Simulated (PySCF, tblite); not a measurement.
# C5H9BN2: geometry, infrared bands and NMR shifts

Wanted: the infrared bands and NMR shifts of C5H9BN2 (`C=CCN[B@H-]1CC#[N+]1`), by calculation.

Programs: tblite 0.8.0 and PySCF 2.14.0, with density-fitted response routines of our own. Each step states its level of theory. These are calculated values for one molecule in the gas phase, unless marked as measured. Atoms are numbered from 0 throughout.

### 1 The molecule as given

17 atoms, charge 0, multiplicity 1; geometry from: force field or distance geometry start.

Bonds of the start (Å): C0–C1 1.32, C1–C2 1.52, C2–N3 1.45, N3–B4 1.56, B4–C5 1.62, C5–C6 1.43, C6–N7 1.14, N7–B4 1.52, C0–H8 1.09, C0–H9 1.07, C1–H10 1.09, C2–H11 1.11, C2–H12 1.10, N3–H13 1.04, B4–H14 1.21, C5–H15 1.11, C5–H16 1.12.

### 2 Geometry optimisation with GFN2-xTB

The job: settings as JSON, then the geometry in Å.

```
{"job": {"kind": "relax", "xc": "GFN2-xTB", "basis": "xTB"}, "charge": 0, "multiplicity": 1}
C     -2.078500     0.849700    -2.599900
C     -1.738400     0.439800    -1.390900
C     -0.278900     0.363500    -0.972700
N     -0.177700    -0.106300     0.396400
B      1.310000    -0.291100     0.811100
C      1.470800    -0.849900     2.323400
C      1.932700    -1.799700     1.366200
N      1.892500    -1.579000     0.246500
H     -3.130600     0.892400    -2.874400
H     -1.341900     1.151700    -3.321000
H     -2.511600     0.140000    -0.680000
H      0.159400     1.378500    -1.069800
H      0.229100    -0.328900    -1.659600
H     -0.569200     0.621700     1.032100
H      1.986800     0.679100     0.558700
H      0.535200    -1.159100     2.844500
H      2.303100    -0.390300     2.913600
```

On the command line:

```bash
$ OMP_NUM_THREADS=1 python probes_run.py task.json out
```

This one command runs all jobs of the session in turn.

Standard output:

```text
step      E/eV     max force
  0    -604.52074    8.450
  1    -604.49001    8.977
  2    -605.19330    3.730
  3    -605.34198    4.821
  4    -605.46923    1.403
  5    -605.56571    1.371
  6    -605.66299    2.414
  7    -605.79543    3.401
  8    -605.96048    4.051
  9    -606.12628    1.737
 10    -606.27320    2.333
 11    -606.59885    2.304
 12    -606.67648    2.658
 13    -606.79740    1.380
 14    -606.89262    0.976
 15    -606.97276    0.780
 16    -607.00642    0.534
 17    -607.06224    0.848
 18    -607.07983    1.600
 19    -607.11788    0.373
 20    -607.13472    0.400
 21    -607.15414    0.431
 22    -607.16758    0.372
 23    -607.18574    0.360
 24    -607.20375    0.358
 25    -607.22284    0.339
 26    -607.23982    0.371
 27    -607.25509    0.386
 28    -607.26871    0.530
 29    -607.28394    0.444
 30    -607.29892    0.365
 31    -607.31614    0.560
 32    -607.33319    0.472
 33    -607.35178    0.448
 34    -607.36939    0.440
 35    -607.38918    0.489
 36    -607.41371    0.578
 37    -607.43287    0.344
 38    -607.45644    0.346
 39    -607.47506    0.397
 40    -607.49876    0.595
 41    -607.51751    0.470
 42    -607.52908    0.238
 43    -607.53120    0.321
 44    -607.53730    0.176
 45    -607.54115    0.182
 46    -607.54802    0.292
 47    -607.55171    0.232
 48    -607.55531    0.145
 49    -607.55846    0.145
 50    -607.56221    0.168
 51    -607.56526    0.143
 52    -607.56716    0.102
 53    -607.56852    0.087
 54    -607.57023    0.108
 55    -607.57243    0.142
 56    -607.57450    0.118
 57    -607.57587    0.117
 58    -607.57675    0.103
 59    -607.57751    0.105
 60    -607.57839    0.075
 61    -607.57960    0.087
 62    -607.58073    0.105
 63    -607.58192    0.117
 64    -607.58348    0.120
 65    -607.58544    0.114
 66    -607.58797    0.144
 67    -607.59112    0.159
 68    -607.59495    0.202
 69    -607.59910    0.146
 70    -607.60171    0.156
 71    -607.60293    0.287
 72    -607.60588    0.150
 73    -607.60821    0.088
 74    -607.61068    0.139
 75    -607.61253    0.123
 76    -607.61465    0.125
 77    -607.61789    0.118
 78    -607.62212    0.172
 79    -607.62587    0.168
 80    -607.62801    0.175
 81    -607.63159    0.196
 82    -607.63466    0.108
 83    -607.63857    0.095
 84    -607.64080    0.130
 85    -607.64227    0.131
 86    -607.64319    0.089
 87    -607.64381    0.073
 88    -607.64426    0.051
 89    -607.64458    0.042
 90    -607.64475    0.034
 91    -607.64496    0.037
 92    -607.64520    0.044
 93    -607.64553    0.059
 94    -607.64589    0.060
 95    -607.64622    0.043
 96    -607.64654    0.045
 97    -607.64691    0.053
 98    -607.64734    0.055
 99    -607.64785    0.065
100    -607.64847    0.064
101    -607.64938    0.079
102    -607.65080    0.110
103    -607.65272    0.123
104    -607.65462    0.113
105    -607.65602    0.103
106    -607.65646    0.230
107    -607.65810    0.113
108    -607.65934    0.081
109    -607.66073    0.060
110    -607.66149    0.049
111    -607.66177    0.035
112    -607.66193    0.031
113    -607.66207    0.033
114    -607.66225    0.029
115    -607.66244    0.029
116    -607.66273    0.031
117    -607.66288    0.031
118    -607.66312    0.034
119    -607.66337    0.036
120    -607.66382    0.051
121    -607.66455    0.075
122    -607.66568    0.099
123    -607.66710    0.101
124    -607.66868    0.105
125    -607.67000    0.127
126    -607.67104    0.081
127    -607.67175    0.123
128    -607.67215    0.077
129    -607.67255    0.060
130    -607.67300    0.091
131    -607.67353    0.121
132    -607.67441    0.094
133    -607.67519    0.131
134    -607.67609    0.071
135    -607.67683    0.116
136    -607.67722    0.127
137    -607.67779    0.077
138    -607.67812    0.033
139    -607.67844    0.032
140    -607.67883    0.050
141    -607.67938    0.044
142    -607.68004    0.040
143    -607.68045    0.047
144    -607.68070    0.036
145    -607.68091    0.065
146    -607.68111    0.038
147    -607.68129    0.034
148    -607.68143    0.033
149    -607.68156    0.027
150    -607.68166    0.018
151    -607.68172    0.014
152    -607.68174    0.016
153    -607.68176    0.018
154    -607.68179    0.020
155    -607.68182    0.018
156    -607.68185    0.013
157    -607.68188    0.012
158    -607.68191    0.008
```

The steps of the relaxation: (not every step is listed) (the energy doesn't fall at every step)

```
step  energy from step 0 (eV)  largest force (eV/Å)
   0                   0.0000                8.4499
   1                   0.0307                8.9774
   2                  -0.6726                3.7302
   3                  -0.8212                4.8211
   4                  -0.9485                1.4026
   5                  -1.0450                1.3714
   6                  -1.1422                2.4145
   7                  -1.2747                3.4009
   8                  -1.4397                4.0508
  22                  -2.6468                0.3716
  36                  -2.8930                0.5777
  50                  -3.0415                0.1682
  64                  -3.0627                0.1202
  78                  -3.1014                0.1719
  92                  -3.1245                0.0443
 106                  -3.1357                0.2297
 120                  -3.1431                0.0506
 134                  -3.1553                0.0713
 148                  -3.1607                0.0328
 153                  -3.1610                0.0182
 154                  -3.1610                0.0196
 155                  -3.1611                0.0183
 156                  -3.1611                0.0133
 157                  -3.1611                0.0117
 158                  -3.1612                0.0085
```

Distances of close pairs at the start and the end, largest changes first:

```
  bond  before (Å)  after (Å)  change (Å)
 B4–N7       1.522      3.503      +1.980
 B4–C6       1.724      2.532      +0.808
 N3–B4       1.555      1.373      -0.183
B4–H14       1.210      1.172      -0.038
N3–H13       1.043      1.013      -0.030
C5–H16       1.119      1.093      -0.026
C5–H15       1.115      1.094      -0.021
 C1–C2       1.520      1.502      -0.018
```

The end geometry stands in the next job.

### 3 Harmonic vibrations with GFN2-xTB

The job: settings as JSON, then the geometry in Å.

```
{"job": {"kind": "ir", "xc": "GFN2-xTB", "basis": "xTB"}, "charge": 0, "multiplicity": 1}
C     -2.217140     0.454774    -2.357617
C     -1.567112     0.834928    -1.274569
C     -0.071005     0.925933    -1.174325
N      0.432073     0.031060    -0.148198
B      1.031768     0.360085     1.042033
C      1.477579    -0.794976     2.066108
C      1.328375    -2.108644     1.520981
N      1.189720    -3.138908     1.038734
H     -3.291470     0.393762    -2.387752
H     -1.699534     0.198320    -3.267798
H     -2.097676     1.081858    -0.364580
H      0.218246     1.946005    -0.905252
H      0.382076     0.674643    -2.140284
H      0.263202    -0.939258    -0.384085
H      1.219340     1.483151     1.319121
H      0.874240    -0.729679     2.976353
H      2.520320    -0.661023     2.365198
```

Standard output:

```text
mode    cm-1     km/mol
  1      34.4      5.92
  2      49.2      1.07
  3      82.3      3.50
  4     105.0      7.23
  5     137.2      7.11
  6     260.3      0.64
  7     337.7      0.29
  8     354.4      1.16
  9     372.6      3.13
 10     447.8      0.21
 11     583.5     10.37
 12     611.1     23.55
 13     667.9     10.41
 14     785.3    128.16
 15     820.8      0.56
 16     839.5     33.68
 17     902.1     11.00
 18     911.0      3.56
 19     957.5      4.99
 20    1018.0      0.07
 21    1026.2     25.96
 22    1039.8     35.61
 23    1082.2      4.82
 24    1083.1     23.30
 25    1128.6     17.55
 26    1200.6     12.07
 27    1213.8     87.97
 28    1265.5      8.00
 29    1297.3      6.29
 30    1331.8      4.92
 31    1411.7      2.13
 32    1414.7     27.87
 33    1458.3      3.10
 34    1501.2    243.85
 35    1717.0      8.25
 36    2398.5    260.28
 37    2625.5    153.90
 38    2924.3     43.00
 39    2949.7     18.63
 40    2958.6     27.85
 41    2970.0     17.94
 42    3063.9     29.53
 43    3099.0     21.61
 44    3128.5     43.50
 45    3401.7      0.53
```

Which atoms move in the most intense modes:

```
cm⁻¹  km/mol                        atoms
 785   128.2  H13 44 %, C5 14 %, H16 11 %
1040    35.6   H14 27 %, C2 13 %, N3 12 %
1214    88.0  C5 40 %, H16 26 %, H15 20 %
1501   243.8             N3 46 %, B4 35 %
2398   260.3             C6 60 %, N7 39 %
2626   153.9                     H14 92 %
2924    43.0                     H12 92 %
3128    43.5             H8 69 %, H9 20 %
```

The optimised geometry no longer has the bonds of the starting formula, so what follows describes that rearranged structure.

### 4 Shielding tensors: PBE0/pcSseg-1

The job, as its differences from that of step 3:

```diff
@@ -1,2 +1,2 @@
-{"job": {"kind": "ir", "xc": "GFN2-xTB", "basis": "xTB"}, "charge": 0, "multiplicity": 1}
+{"job": {"kind": "nmr", "xc": "PBE0", "basis": "pcSseg-1"}, "charge": 0, "multiplicity": 1}
 C     -2.217140     0.454774    -2.357617
```

Level: GIAO PBE0/pcSseg-1 NMR shielding, non-relativistic, gas phase.

Standard output:

```text
coarse grid: 14224 points
cycle   1  E = -329.7584706279  dE =  9.590e-01  |g| = 5.119e-01  |ddm| = 3.629e+00
cycle   2  E = -329.6555911091  dE =  1.029e-01  |g| = 8.736e-01  |ddm| = 1.161e+00
cycle   3  E = -329.8178652363  dE = -1.623e-01  |g| = 1.881e-01  |ddm| = 7.508e-01
cycle   4  E = -329.8257899511  dE = -7.925e-03  |g| = 3.923e-02  |ddm| = 1.475e-01
cycle   5  E = -329.8260860238  dE = -2.961e-04  |g| = 1.571e-02  |ddm| = 3.687e-02
cycle   6  E = -329.8261381294  dE = -5.211e-05  |g| = 3.566e-03  |ddm| = 1.147e-02
cycle   7  E = -329.8261407505  dE = -2.621e-06  |g| = 7.641e-04  |ddm| = 2.763e-03
final grid: 137584 points
cycle   8  E = -329.8689703147  dE = -4.199e-05  |g| = 7.488e-03  |ddm| = 2.738e-02
cycle   9  E = -329.8689695354  dE =  7.794e-07  |g| = 7.851e-03  |ddm| = 1.259e-02
cycle  10  E = -329.8689845364  dE = -1.500e-05  |g| = 1.306e-03  |ddm| = 6.359e-03
cycle  11  E = -329.8689849259  dE = -3.895e-07  |g| = 2.877e-04  |ddm| = 1.003e-03
cycle  12  E = -329.8689849390  dE = -1.310e-08  |g| = 1.643e-04  |ddm| = 2.862e-04
cycle  13  E = -329.8689849441  dE = -5.074e-09  |g| = 5.200e-05  |ddm| = 1.349e-04
cycle  14  E = -329.8689849447  dE = -5.899e-10  |g| = 1.054e-05  |ddm| = 4.063e-05
converged SCF energy = -329.8689849447

GIAO shielding tensors (ppm)
atom      isotropic    diamagn.    paramagn.     s11        s22        s33       span
  0 C       62.740     253.344    -190.603    -48.899     77.013    160.107    209.006
  1 C       39.394     257.434    -218.040    -81.692     50.750    149.124    230.816
  2 C      129.114     244.036    -114.922    109.138    127.775    150.428     41.291
  3 N      114.499     326.693    -212.194     -4.669    147.533    200.632    205.300
  4 B       65.460     196.324    -130.864     28.912     52.720    114.749     85.837
  5 C      179.314     256.173     -76.859    172.171    173.444    192.326     20.155
  6 C       62.561     262.470    -199.909    -55.236    -48.786    291.703    346.939
  7 N      -28.456     341.314    -369.771   -196.004   -188.414    299.050    495.054
  8 H       26.257      28.802      -2.544     23.424     25.420     29.928      6.504
  9 H       26.142      30.851      -4.710     22.666     25.871     29.889      7.223
 10 H       25.565      32.714      -7.149     22.827     25.293     28.575      5.748
 11 H       27.482      30.463      -2.981     23.897     27.656     30.894      6.997
 12 H       27.878      31.339      -3.461     23.868     27.269     32.496      8.628
 13 H       26.404      38.518     -12.113     20.595     28.016     30.602     10.007
 14 H       26.893      32.568      -5.675     26.043     26.380     28.255      2.212
 15 H       29.969      29.423       0.546     25.521     28.011     36.375     10.853
 16 H       29.858      27.343       2.515     24.867     28.236     36.471     11.604
```

It took 43 s on 1 thread of Arm Neoverse N1, shared host; peak memory 0.83 GiB.

Shifts follow as δ = σ(reference) − σ, with reference shieldings (ppm) from runs at the same level and on the same kind of geometry: ¹H TMS 31.72, ¹³C TMS 186.9, ¹⁵N NH3 267.7, ¹¹B BF3·OEt2 100.1. The references are single molecules in the gas phase, so shifts against H2O, NH3, PH3, H3PO4 or CFCl3 are not on the usual liquid scales and can be off by tens of ppm. Each atom is listed at this fixed geometry, with no averaging over motion; a spectrum would average atoms that exchange fast.

```
atoms  σ (ppm)  δ (ppm)
   C1     39.4    147.5
   C6     62.6    124.4
   C0     62.7    124.2
   C2    129.1     57.8
   C5    179.3      7.6
  H10    25.57     6.15
   H9    26.14     5.58
   H8    26.26     5.46
  H13    26.40     5.31
  H14    26.89     4.82
  H11    27.48     4.23
  H12    27.88     3.84
  H16    29.86     1.86
  H15    29.97     1.75
   N7    -28.5    296.2
   N3    114.5    153.2
   B4     65.5     34.6
```

The run also stored atomic charges by several schemes (e):

```
atoms  Mulliken    IAO  Hirshfeld  ESP fit
   C0     -0.14  -0.31      -0.10    -0.49
   C1     -0.25  -0.14      -0.04    -0.07
   C2      0.04  -0.15      -0.01    -0.03
   N3     -0.49  -0.34      -0.15    -0.56
   B4      0.37   0.12       0.14     0.45
   C5     -0.42  -0.45      -0.11    -0.77
   C6      0.01   0.15       0.08     0.52
   N7     -0.27  -0.28      -0.25    -0.54
```

Mayer bond orders: C0–C1 1.98, C1–C2 1.03, C2–N3 0.94, N3–B4 1.42, B4–C5 0.88, C5–C6 1.06, C6–N7 3.03, N7–B4 0.02.


### 5 Results

| quantity | value |
| --- | --- |
| strongest single infrared mode (GFN2-xTB) | 2398 cm⁻¹, 260 km/mol |
| zero-point energy (GFN2-xTB) | 84.3 kcal/mol |
| ¹³C shifts against TMS (PBE0/pcSseg-1) | 147.5, 124.4, 124.2, 57.8, 7.6 ppm |
| ¹H shifts against TMS (PBE0/pcSseg-1) | 6.15, 5.58, 5.46, 5.31, 4.82, 4.23, 3.84, 1.86, 1.75 ppm |
| ¹⁵N shifts against NH3 (PBE0/pcSseg-1) | 296.2, 153.2 ppm |
| ¹¹B shifts against BF3·OEt2 (PBE0/pcSseg-1) | 34.6 ppm |

What this shows: Relaxing lowered the energy by 3.161 eV in 158 steps; the close pair that moved most is B4–N7, from 1.522 to 3.503 Å. All 45 modes are real, so the xTB geometry is a minimum. The strongest single mode, at 2398 cm⁻¹, moves mainly C6 and N7. GFN2-xTB is a fitted tight-binding method: band positions and strengths are rough. Its intensities can rank the bands wrongly. The structure rearranged or came apart on optimisation; the results belong to the end geometry, not to the formula as drawn. Shifts at one fixed geometry are not the observed spectrum, which averages over the motion. At PBE0/pcSseg-1: Shielding is most anisotropic at N7 (span 495 ppm, paramagnetic term -370 ppm).
